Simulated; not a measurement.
**NiP3: one candidate structure**

Aim: relax NiP3 from this start, Ni3Sn (D0_19) type (P6_3/mmc, No. 194), and see where it ends.

Computed with an electronic-structure code (DFT PBE, scalar-relativistic, plane waves, PAW, unless a step's input says otherwise).

1 further run of the same task is left out (it didn't finish).

## (1) The structure to begin with

The structure is hexagonal, space group P6_3/mmc (No. 194). The conventional cell has a = 5.554 Å, b = 5.554 Å, c = 4.458 Å, α = 90.00°, β = 90.00°, γ = 120.00°. Ni (site symmetry -6m2) has 12 P at 2.74 to 2.78 Å as nearest neighbours. P (site symmetry mm2) is surrounded by 4 Ni at 2.74 to 2.78 Å and 8 P at 2.75 to 2.78 Å.

Structure file:

```cif
data_structure
_symmetry_space_group_name_H-M 'P 1'
_symmetry_Int_Tables_number 1
_cell_length_a 5.5539
_cell_length_b 5.5539
_cell_length_c 4.4578
_cell_angle_alpha 90.000
_cell_angle_beta 90.000
_cell_angle_gamma 120.000
_cell_volume 119.08
loop_
_atom_site_label
_atom_site_type_symbol
_atom_site_fract_x
_atom_site_fract_y
_atom_site_fract_z
_atom_site_occupancy
Ni1 Ni 0.33333 0.66667 0.25000 1
Ni2 Ni 0.66667 0.33333 0.75000 1
P1 P 0.83300 0.66600 0.25000 1
P2 P 0.16700 0.83300 0.75000 1
P3 P 0.33400 0.16700 0.25000 1
P4 P 0.16700 0.33400 0.75000 1
P5 P 0.83300 0.16700 0.25000 1
P6 P 0.66600 0.83300 0.75000 1
```

## (2) Quick check of gap, pressure and forces

input.yaml

```yaml
crystal:
  lattice:
    - [5.5538659741, 0.0, 0.0]
    - [-2.7769329871, 4.8097890228, 0.0]
    - [0.0, 0.0, 4.4578343631]
  atoms:
    - { symbol: Ni, position: [0.3333333333, 0.6666666667, 0.25], spin: 2.0 }
    - { symbol: Ni, position: [0.6666666667, 0.3333333333, 0.75], spin: 2.0 }
    - { symbol: P, position: [0.833, 0.666, 0.25] }
    - { symbol: P, position: [0.167, 0.833, 0.75] }
    - { symbol: P, position: [0.334, 0.167, 0.25] }
    - { symbol: P, position: [0.167, 0.334, 0.75] }
    - { symbol: P, position: [0.833, 0.167, 0.25] }
    - { symbol: P, position: [0.666, 0.833, 0.75] }
basis:
  ecutwfc: 420
kpoints:
  mp_grid: { grid: [6, 6, 4] }
hamiltonian:
  xc: pbe
scf:
  occupations: { method: gaussian, width: 0.1 }
  lower_state_search: "off"
output:
  forces: true
  stress: true
  eigenvalues: true
  populations: true
magnetization:
  spin_polarized: true
```

The run is started by

```bash
dft run input.yaml --threads 1 --pin off --max-ram 2560MiB --backend cpu --events-out ev --progress --plain --runs-dir out
```

The program printed (excerpt; [...] marks lines left out):

```text
Warning: RAYON_NUM_THREADS=1 ignored (pool sized by the plan → 1); use --threads N
[...]
Pseudopotentials: kind: paw
Pseudopotential: Ni, paw, valence charge 18, recommended cutoff 420 eV (normal), Ni.paw
Pseudopotential: P, paw, valence charge 5, recommended cutoff 420 eV (normal), P.paw
Functional definition: PBE
[...]
Crystal: 8 atoms, lattice volume = 119.082 Å³
Basis set: ecut = 420 eV, 2331 PW (Γ), exchange–correlation on 80×80×60 points (8 copies of the dense FFT grid, shifted against one another)
Bands: 43, of which v1, the nominal top of the filled ones, is band 33 counted from 1 (32 counted from 0)
Symmetry: 24 space group operations
Space group: P63/mmc (ITA 194), of the structure as read, at distance tolerance 4.9e-5 Å
Magnetic group: BNS 194.263 (UNI 1493), of the structure as read, at distance tolerance 4.9e-5 Å
k-points: 21 of 144
[...]
WARN: the starting moments were not kept: the SCF closed with an absolute magnetisation of 1.3e-5 μB, where they sum to 4 μB in size (2 sites). That is at most 0.1 of that sum. Measured as dr2_m measures the in/out step, that magnetisation stands 3.1e-11 eV from none, at or under the [...]
  atom   4  P      0.82224187    -0.47472156     0.00000000
  atom   5  P      0.82224187     0.47472156     0.00000000
  atom   6  P     -0.00000000     0.94944313     0.00000000
  atom   7  P     -0.82224187     0.47472156     0.00000000
  atom   8  P     -0.82224187    -0.47472156     0.00000000
[...]
--- Stress (GPa, compression-positive) ---
      -10.217331       0.000000       0.000000
        0.000000     -10.217331       0.000000
        0.000000       0.000000     -10.047038
  P = ⅓ Tr σ = -10.1606 GPa (-101.606 kbar)
--- Band table (eV; the first three rows and the last of 42) ---
[...]
--- Löwdin populations: 8 sites ---
  site symbol       q [e]    m [muB]
     0     Ni     17.4575     0.0000
     1     Ni     17.4575     0.0000
     2      P      5.0317     0.0000
     3      P      5.0317     0.0000
     4      P      5.0317     0.0000
     5      P      5.0317     0.0000
     6      P      5.0317     0.0000
     7      P      5.0317     0.0000
  spilling = 0.013558 (of n_electrons = 66.000000)
```

Wall time 52 s (1 thread of AMD EPYC (Zen 3), shared host); peak memory 0.5 GiB.

Per atom:

```tsv
atom	Löwdin electrons
Ni1	17.46
Ni2	17.46
P3	5.03
P4	5.03
P5	5.03
P6	5.03
P7	5.03
P8	5.03
```

The Löwdin counts miss 0.89 of the 66 electrons, which the atomic orbitals do not span, so they are no charges.

From the probe: pressure -10.2 GPa, largest force 0.95 eV/Å, gap on this mesh none (metal). Stress or forces are large, so a loose relaxation on a coarse mesh comes first.

## (3) Rough relaxation on the coarse mesh

Changes to input.yaml since step 2:

```diff
@@ -6,4 +6,4 @@
   atoms:
-    - { symbol: Ni, position: [0.3333333333, 0.6666666667, 0.25], spin: 2.0 }
-    - { symbol: Ni, position: [0.6666666667, 0.3333333333, 0.75], spin: 2.0 }
+    - { symbol: Ni, position: [0.3333333333, 0.6666666667, 0.25] }
+    - { symbol: Ni, position: [0.6666666667, 0.3333333333, 0.75] }
     - { symbol: P, position: [0.833, 0.666, 0.25] }
@@ -27,4 +27,6 @@
   eigenvalues: true
-  populations: true
-magnetization:
-  spin_polarized: true
+relax:
+  adjacent_minimum: "off"
+  f_tol: 0.04
+  max_steps: 70
+  cell: { stress_tol: 0.4 }
```

The run is started by

```bash
dft run input.yaml --threads 1 --pin off --max-ram 2560MiB --backend cpu --events-out ev --progress --plain --runs-dir out
```

The program printed:

```text
Warning: RAYON_NUM_THREADS=1 ignored (pool sized by the plan → 1); use --threads N
Engine: dft, x86_64-unknown-linux-gnu
[... 4 set-up lines as earlier in the session ...]
  parameter kappa = 0.804
  parameter beta = 0.06672455060314922
  exchange = pbe_x(kappa = kappa, mu = beta*pi^2/3)
  correlation = pbe_c(beta = beta)
Crystal: 8 atoms, lattice volume = 119.082 Å³
Basis set: ecut = 420 eV, 2331 PW (Γ), exchange–correlation on 80×80×60 points (8 copies of the dense FFT grid, shifted against one another)
Bands: 41, of which v1, the nominal top of the filled ones, is band 33 counted from 1 (32 counted from 0)
[... 2 set-up lines as earlier in the session ...]
k-points: 21 of 144
Non-local potential: Ni, projectors of the file, l = 0: 3, l = 1: 2, l = 2: 3, l = 3: 1
Non-local potential: P, projectors of the file, l = 0: 2, l = 1: 2, l = 2: 2
PAW form: soft (Blöchl's): semilocal exchange-correlation on the pseudo side does not see the compensation charge
PAW one-centre angular grid: Ni, 590 points (default); XC on 64 Gauss nodes
PAW one-centre angular grid: P, 110 points (default); XC on 64 Gauss nodes
Initial density: superposition of atomic densities (neutral atoms: chi_scale 0, normalization atom), corrected by the library's trained network
Initial wavefunctions: pseudopotential atomic-orbital guess
Functional: x = pbe(κ = 0.804, μ = 0.2195149727645171), c = pbe(β = 0.06672455060314922)
SCF iter   1: F=—  HF=-16208.781909 eV  |F-HF|=—  |Δ(HF+E_count)|=         —  Δρ=1.55e-2  dr2=2.89e-1  ethr=1.77e-3  ⟨swp⟩=7.7  Hψ=3866  notcnv=0
preconditioner: auto → Kerker (q_TF=auto, 2.473 Å⁻¹)  [metal: Δε(μ)=0.070 eV  Ē_g=6.346 eV  σ=0.100 eV  W_gap=0.36  n_scr=26 (ndim 8)  ℏωp=24.1 eV  f_vac=0.000  D(μ)=6.05/eV (n_scr^D=58)]
SCF iter   2: F=—  HF=-16208.771953 eV  |F-HF|=—  |Δ(HF+E_count)|=   9.96e-3  Δρ=3.65e-3  dr2=2.59e-2  ethr=4.38e-4  ⟨swp⟩=1.4  Hψ=1041  notcnv=0
SCF iter   3: F=—  HF=-16208.770268 eV  |F-HF|=—  |Δ(HF+E_count)|=   1.68e-3  Δρ=1.61e-3  dr2=5.07e-3  ethr=3.92e-5  ⟨swp⟩=1.2  Hψ=859  notcnv=0
SCF iter   4: F=—  HF=-16208.770005 eV  |F-HF|=—  |Δ(HF+E_count)|=   2.62e-4  Δρ=2.95e-4  dr2=6.64e-5  ethr=7.69e-6  ⟨swp⟩=1.8  Hψ=958  notcnv=0
SCF iter   5: F=—  HF=-16208.770046 eV  |F-HF|=—  |Δ(HF+E_count)|=   4.07e-5  Δρ=6.08e-5  dr2=3.30e-6  ethr=1.01e-7  ⟨swp⟩=2.3  Hψ=1438  notcnv=0
SCF iter   6: F=—  HF=-16208.770046 eV  |F-HF|=—  |Δ(HF+E_count)|=   2.30e-7  Δρ=1.44e-5  dr2=1.88e-7  ethr=5.00e-9  ⟨swp⟩=2.1  Hψ=1381  notcnv=0
SCF iter   7: F=-16208.770046 eV  HF=-16208.770046 eV  |F-HF|=8.25e-9  |Δ(HF+E_count)|=   3.55e-9  Δρ=4.47e-6  dr2=1.29e-8  ethr=1.52e-10  ⟨swp⟩=9.0  Hψ=3995  notcnv=0
SCF 1 converged in 7 iterations: F = -16208.770046 eV  dr2 = 1.29e-8
relax step   1: F+E_penalty+E_count = -16208.77004595 eV  Δ(F+E_penalty+E_count) = +0.000e0 eV  max|allowed force component| = 9.495e-1 eV/Å  Δτ_max = 0.0000 Å  P = -10.161 GPa  Ω = 119.082 Å³  (7 SCF iters, dr2 threshold 1.00e-7 eV, accepted)
[... from here on, the SCF cycles and remarks between the steps are left out ...]
relax step   2: F+E_penalty+E_count = -16209.71533380 eV  Δ(F+E_penalty+E_count) = -9.453e-1 eV  max|allowed force component| = 9.370e-1 eV/Å  Δτ_max = 0.0788 Å  P = -0.897 GPa  Ω = 107.134 Å³  energy of the carried Pulay correction = +2.781e-3 eV  (7 SCF iters, dr2 threshold 8.00e-7 eV, accepted)
relax step   3: F+E_penalty+E_count = -16209.68724433 eV  Δ(F+E_penalty+E_count) = +2.809e-2 eV  max|allowed force component| = 1.547e0 eV/Å  Δτ_max = 0.1928 Å  P = +16.362 GPa  Ω = 104.124 Å³  energy of the carried Pulay correction = +3.529e-3 eV  (8 SCF iters, dr2 threshold 8.00e-7 eV, rejected (line search))
relax step   4: F+E_penalty+E_count = -16210.20915595 eV  Δ(F+E_penalty+E_count) = -4.938e-1 eV  max|allowed force component| = 6.198e-1 eV/Å  Δτ_max = 0.0941 Å  P = +0.542 GPa  Ω = 109.475 Å³  energy of the carried Pulay correction = +2.213e-3 eV  (9 SCF iters, accepted)
relax step   5: F+E_penalty+E_count = -16210.55805544 eV  Δ(F+E_penalty+E_count) = -3.489e-1 eV  max|allowed force component| = 4.275e-1 eV/Å  Δτ_max = 0.0662 Å  P = +1.237 GPa  Ω = 112.768 Å³  energy of the carried Pulay correction = +1.434e-3 eV  (7 SCF iters, dr2 threshold 8.00e-7 eV, accepted)
relax step   6: F+E_penalty+E_count = -16211.01435208 eV  Δ(F+E_penalty+E_count) = -4.563e-1 eV  max|allowed force component| = 3.184e-3 eV/Å  Δτ_max = 0.0839 Å  P = +3.770 GPa  Ω = 117.084 Å³  energy of the carried Pulay correction = +4.454e-4 eV  (7 SCF iters, dr2 threshold 8.00e-7 eV, accepted)
relax step   7: F+E_penalty+E_count = -16211.53948484 eV  Δ(F+E_penalty+E_count) = -5.251e-1 eV  max|allowed force component| = 1.097e-1 eV/Å  Δτ_max = 0.0587 Å  P = +3.863 GPa  Ω = 123.151 Å³  energy of the carried Pulay correction = -8.845e-4 eV  (7 SCF iters, dr2 threshold 8.00e-7 eV, accepted)
relax step   8: F+E_penalty+E_count = -16211.88953985 eV  Δ(F+E_penalty+E_count) = -3.501e-1 eV  max|allowed force component| = 5.276e-1 eV/Å  Δτ_max = 0.0653 Å  P = +5.934 GPa  Ω = 129.139 Å³  energy of the carried Pulay correction = -2.133e-3 eV  (8 SCF iters, dr2 threshold 8.00e-7 eV, accepted)
relax step   9: F+E_penalty+E_count = -16212.02099436 eV  Δ(F+E_penalty+E_count) = -1.315e-1 eV  max|allowed force component| = 4.157e-1 eV/Å  Δτ_max = 0.0210 Å  P = -2.435 GPa  Ω = 141.516 Å³  energy of the carried Pulay correction = -4.534e-3 eV  (8 SCF iters, dr2 threshold 8.00e-7 eV, accepted)
relax step  10: F+E_penalty+E_count = -16212.04885578 eV  Δ(F+E_penalty+E_count) = -2.786e-2 eV  max|allowed force component| = 3.316e-2 eV/Å  Δτ_max = 0.0060 Å  P = +0.152 GPa  Ω = 139.192 Å³  energy of the carried Pulay correction = -4.101e-3 eV  (6 SCF iters, dr2 threshold 8.00e-7 eV, accepted)
relax step  11: F+E_penalty+E_count = -16212.26960814 eV  Δ(F+E_penalty+E_count) = -2.208e-1 eV  max|allowed force component| = 4.315e-2 eV/Å  Δτ_max = 0.0000 Å  P = +2.421 GPa  Ω = 139.192 Å³  stress off target by 3.46e0 GPa  SCF on the basis re-selected at this cell (its energy is not comparable with the rows above)  (8 SCF iters)
relax step  12: F+E_penalty+E_count = -16212.48560292 eV  Δ(F+E_penalty+E_count) = -2.160e-1 eV  max|allowed force component| = 1.886e-1 eV/Å  Δτ_max = 0.0562 Å  P = +2.727 GPa  Ω = 149.931 Å³  energy of the carried Pulay correction = -3.283e-3 eV  (8 SCF iters, dr2 threshold 8.00e-7 eV, accepted)
relax step  13: F+E_penalty+E_count = -16212.66824516 eV  Δ(F+E_penalty+E_count) = -1.826e-1 eV  max|allowed force component| = 4.245e-2 eV/Å  Δτ_max = 0.0408 Å  P = +1.476 GPa  Ω = 161.837 Å³  energy of the carried Pulay correction = -8.168e-3 eV  (7 SCF iters, dr2 threshold 8.00e-7 eV, accepted)
relax step  14: F+E_penalty+E_count = -16212.83498585 eV  Δ(F+E_penalty+E_count) = -1.667e-1 eV  max|allowed force component| = 1.995e-1 eV/Å  Δτ_max = 0.0482 Å  P = +1.704 GPa  Ω = 173.689 Å³  energy of the carried Pulay correction = -1.243e-2 eV  (9 SCF iters, dr2 threshold 8.00e-7 eV, accepted)
relax step  15: F+E_penalty+E_count = -16212.86821979 eV  Δ(F+E_penalty+E_count) = -3.323e-2 eV  max|allowed force component| = 1.102e-1 eV/Å  Δτ_max = 0.0158 Å  P = +1.128 GPa  Ω = 179.444 Å³  energy of the carried Pulay correction = -1.423e-2 eV  (8 SCF iters, dr2 threshold 8.00e-7 eV, accepted)
relax step  16: F+E_penalty+E_count = -16212.87926716 eV  Δ(F+E_penalty+E_count) = -1.105e-2 eV  max|allowed force component| = 6.257e-2 eV/Å  Δτ_max = 0.0020 Å  P = +0.436 GPa  Ω = 181.134 Å³  energy of the carried Pulay correction = -1.483e-2 eV  (7 SCF iters, dr2 threshold 8.00e-7 eV, accepted)
relax step  17: F+E_penalty+E_count = -16212.88017236 eV  Δ(F+E_penalty+E_count) = -9.052e-4 eV  max|allowed force component| = 3.148e-3 eV/Å  Δτ_max = 0.0013 Å  P = -0.082 GPa  Ω = 182.470 Å³  energy of the carried Pulay correction = -1.527e-2 eV  (6 SCF iters, dr2 threshold 8.00e-7 eV, accepted)
relax step  18: F+E_penalty+E_count = -16213.04677335 eV  Δ(F+E_penalty+E_count) = -1.666e-1 eV  max|allowed force component| = 9.227e-3 eV/Å  Δτ_max = 0.0000 Å  P = +1.322 GPa  Ω = 182.470 Å³  stress off target by 1.89e0 GPa  SCF on the basis re-selected at this cell (its energy is not comparable with the rows above)  (8 SCF iters)
relax step  19: F+E_penalty+E_count = -16213.16925422 eV  Δ(F+E_penalty+E_count) = -1.225e-1 eV  max|allowed force component| = 4.008e-2 eV/Å  Δτ_max = 0.0343 Å  P = +0.889 GPa  Ω = 195.698 Å³  energy of the carried Pulay correction = -2.983e-3 eV  (9 SCF iters, dr2 threshold 8.00e-7 eV, accepted)
relax step  20: F+E_penalty+E_count = -16213.23215822 eV  Δ(F+E_penalty+E_count) = -6.290e-2 eV  max|allowed force component| = 2.356e-2 eV/Å  Δτ_max = 0.0300 Å  P = +0.202 GPa  Ω = 209.715 Å³  energy of the carried Pulay correction = -7.347e-3 eV  (10 SCF iters, dr2 threshold 8.00e-7 eV, accepted)
relax step  21: F+E_penalty+E_count = -16213.24124836 eV  Δ(F+E_penalty+E_count) = -9.090e-3 eV  max|allowed force component| = 4.472e-2 eV/Å  Δτ_max = 0.0207 Å  P = +0.111 GPa  Ω = 218.884 Å³  energy of the carried Pulay correction = -9.923e-3 eV  (11 SCF iters, accepted)
relax step  22: F+E_penalty+E_count = -16213.24166446 eV  Δ(F+E_penalty+E_count) = -4.161e-4 eV  max|allowed force component| = 8.991e-4 eV/Å  Δτ_max = 0.0021 Å  P = -0.003 GPa  Ω = 218.395 Å³  energy of the carried Pulay correction = -9.793e-3 eV  (7 SCF iters, dr2 threshold 1.25e-7 eV, accepted)
relax step  23: F+E_penalty+E_count = -16213.27565362 eV  Δ(F+E_penalty+E_count) = -3.399e-2 eV  max|allowed force component| = 4.918e-3 eV/Å  Δτ_max = 0.0000 Å  P = +0.279 GPa  Ω = 218.395 Å³  stress off target by 3.93e-1 GPa  SCF on the basis re-selected at this cell (its energy is not comparable with the rows above)  (9 SCF iters)
basis re-selected at this cell: Δ(F+E_penalty+E_count) = -3.399e-2 eV, ΔP = +0.282 GPa vs the last step (what re-selecting the basis moved, of the pressure what is left beyond the Pulay correction that the steps carried, after the strain that the cell walked since its last selection, with what the two solves' SCF thresholds leave and, on support functions, any second-order correction that the steps lacked; it is no measure of the basis error at this ecutwfc). The dense FFT grid was sized anew with the basis: this SCF ran on 60×60×25 points, the steps before it on 54×54×25, so part of this shift can come from that change (see relax.cell in the input reference). This SCF's stress stands 3.93e-1 GPa from its target on what of the cell is left free (relax.cell.stress_tol is 4.00e-1 GPa) and its largest allowed force component is 4.92e-3 eV/Å (relax.f_tol is 4.00e-2 eV/Å): within both
SCF converged after 9 iterations
Free energy (F): -16213.275654 eV
Harris-Foulkes:  -16213.275654 eV  (|F-HF|=4.57e-10)
Internal energy: -16213.275654 eV  (E = F + TS)
E sigma→0 (E₀):  -16213.275654 eV
Fermi energy:    3.479740 eV
--- Per-component energies (eV) ---
  E_band       = -1180.568998
  E_kinetic    = 983.667450
  E_local      = -15335.308966  (includes V_loc(G=0)·N_el)
  E_nonlocal   = 1475.064459
  E_hartree    = 6686.028408
  E_xc         = -534.266270
  E_vxc        = -577.258195  (∫ρ·V_xc dr)
  E_paw        = -6677.087534  (= ΣΔE_a)
  E_vpaw       = -1098.788612  (= ΣTr[D̂ρ^β])
  E_aug_tail   = 0.001011  (compensation charges beyond the density's cutoff)
  E_ewald      = -2811.374212
  E_smearing   = -0.000000  (= −TS)
  E_closure    = -0.000000  (closes the sum)
  Σ components = -16213.275654   (vs F -16213.275654, Δ=0.00e0)
--- Forces (eV/Å), atoms counted from 1 ---
  atom   1  Ni     0.00000000     0.00000000     0.00000000
  atom   2  Ni    -0.00000000    -0.00000000    -0.00000000
  atom   3  P      0.00000000    -0.00491841     0.00000000
  atom   4  P      0.00425947    -0.00245921     0.00000000
  atom   5  P      0.00425947     0.00245921    -0.00000000
  atom   6  P     -0.00000000     0.00491841    -0.00000000
  atom   7  P     -0.00425947     0.00245921    -0.00000000
  atom   8  P     -0.00425947    -0.00245921     0.00000000
  max |Σ_I F_I| component: 4.34e-18 eV/Å
--- Stress (GPa, compression-positive) ---
        0.392634       0.000000       0.000000
        0.000000       0.392634       0.000000
        0.000000       0.000000       0.052015
  P = ⅓ Tr σ = 0.2791 GPa (2.791 kbar)
--- Band table (eV; the first three rows and the last of 21) ---
  k-point 0: bands = ["-100.0721", "-100.0721", "-60.8520", "-60.8520", "-60.2986", "-60.2986", "-60.2986", "-60.2986", "-11.0407", "-10.8655", "-5.4053", "-5.4053", "-5.2773", "-5.2773", "-1.7319", "-0.5982", "-0.1226", "-0.1226", "-0.0982", "-0.0982", "0.1799", "0.1799", "0.2718", "0.2718", "0.3869", "0.6135", "2.3295", "2.3295", "2.3560", "2.6938", "2.6938", "2.7924", "4.9574", "6.0198", "6.0198", "6.4551", "6.4551", "6.5936", "6.5936", "6.7469", "7.1948"]
[... 3 lines left out ...]
--- Relaxed structure (20 steps of the walk, 19 accepted, 3 SCFs on fresh bases) ---
  F+E_penalty+E_count = -16213.27565362 eV   max|allowed force component| = 4.918e-3 eV/Å   (the final SCF, on the basis selected at the relaxed cell)
  cell:  # Å, volume = 218.3949 Å³
    - [8.274369200429724, 4.3007859039282097e-11, 0.0]
    - [-4.137184600252108, 7.165813927842172, 0.0]
    - [0.0, 0.0, 3.6833418424568367]
  atoms:
    - { symbol: Ni, position: [0.33333333333333337, 0.666666666666667, 0.25000000000000006] }
    - { symbol: Ni, position: [0.666666666666667, 0.3333333333333334, 0.7500000000000001] }
    - { symbol: P, position: [0.7580278229805524, 0.5160556459611046, 0.25000000000000006] }
    - { symbol: P, position: [0.24197217701944776, 0.7580278229805524, 0.7500000000000001] }
    - { symbol: P, position: [0.48394435403889563, 0.24197217701944781, 0.25000000000000006] }
    - { symbol: P, position: [0.24197217701944773, 0.48394435403889546, 0.7500000000000001] }
    - { symbol: P, position: [0.7580278229805524, 0.24197217701944765, 0.25000000000000006] }
    - { symbol: P, position: [0.5160556459611046, 0.7580278229805525, 0.7500000000000001] }
```

Wall time 8.6 min (1 thread of AMD EPYC (Zen 3), shared host); peak memory 0.54 GiB.

The steps of the relaxation:

| step | E - E(step 1) (eV/cell) | largest force component (eV/Å) | pressure (GPa) | volume (Å³) |
| --- | --- | --- | --- | --- |
| 1 | 0.0000 | 0.9495 | -10.16 | 119.08 |
| 2 | -0.9453 | 0.9370 | -0.90 | 107.13 |
| 3 | -0.9172 | 1.5467 | 16.36 | 104.12 |
| 4 | -1.4391 | 0.6198 | 0.54 | 109.48 |
| 5 | -1.7880 | 0.4275 | 1.24 | 112.77 |
| 6 | -2.2443 | 0.0032 | 3.77 | 117.08 |
| 7 | -2.7694 | 0.1097 | 3.86 | 123.15 |
| 8 | -3.1195 | 0.5276 | 5.93 | 129.14 |
| 9 | -3.2509 | 0.4157 | -2.43 | 141.52 |
| 10 | -3.2788 | 0.0332 | 0.15 | 139.19 |
| 11 | -3.4996 | 0.0432 | 2.42 | 139.19 |
| 12 | -3.7156 | 0.1886 | 2.73 | 149.93 |
| 13 | -3.8982 | 0.0425 | 1.48 | 161.84 |
| 14 | -4.0649 | 0.1995 | 1.70 | 173.69 |
| 15 | -4.0982 | 0.1102 | 1.13 | 179.44 |
| 16 | -4.1092 | 0.0626 | 0.44 | 181.13 |
| 17 | -4.1101 | 0.0031 | -0.08 | 182.47 |
| 18 | -4.2767 | 0.0092 | 1.32 | 182.47 |
| 19 | -4.3992 | 0.0401 | 0.89 | 195.70 |
| 20 | -4.4621 | 0.0236 | 0.20 | 209.72 |
| 21 | -4.4712 | 0.0447 | 0.11 | 218.88 |
| 22 | -4.4716 | 0.0009 | 0.00 | 218.39 |
| 23 | -4.5056 | 0.0049 | 0.28 | 218.39 |

Step 1 is the start. Steps 11, 18, 23 each repeat the geometry before them on a plane-wave basis chosen anew, so the energy can jump there without any move. Step 3 was tried and not accepted.

|  | before | after | change |
| --- | --- | --- | --- |
| a (Å) | 5.554 | 8.274 | +49.0 % |
| b (Å) | 5.554 | 8.274 | +49.0 % |
| c (Å) | 4.458 | 3.683 | -17.4 % |
| volume (Å³/atom) | 14.89 | 27.30 | +83.4 % |
| shortest distance (Å) | 2.744 | 2.260 | -17.6 % |
| space group (0.01 Å) | P6_3/mmc | P6_3/mmc | same |

The end holds layers, chains or molecules that no bond joins, and this functional has no dispersion term, so the space between them comes out too large.

Forces and stress were held to the start's 24 operations: a distortion of lower symmetry was not tested.

(Continued in part 2 of 4.)
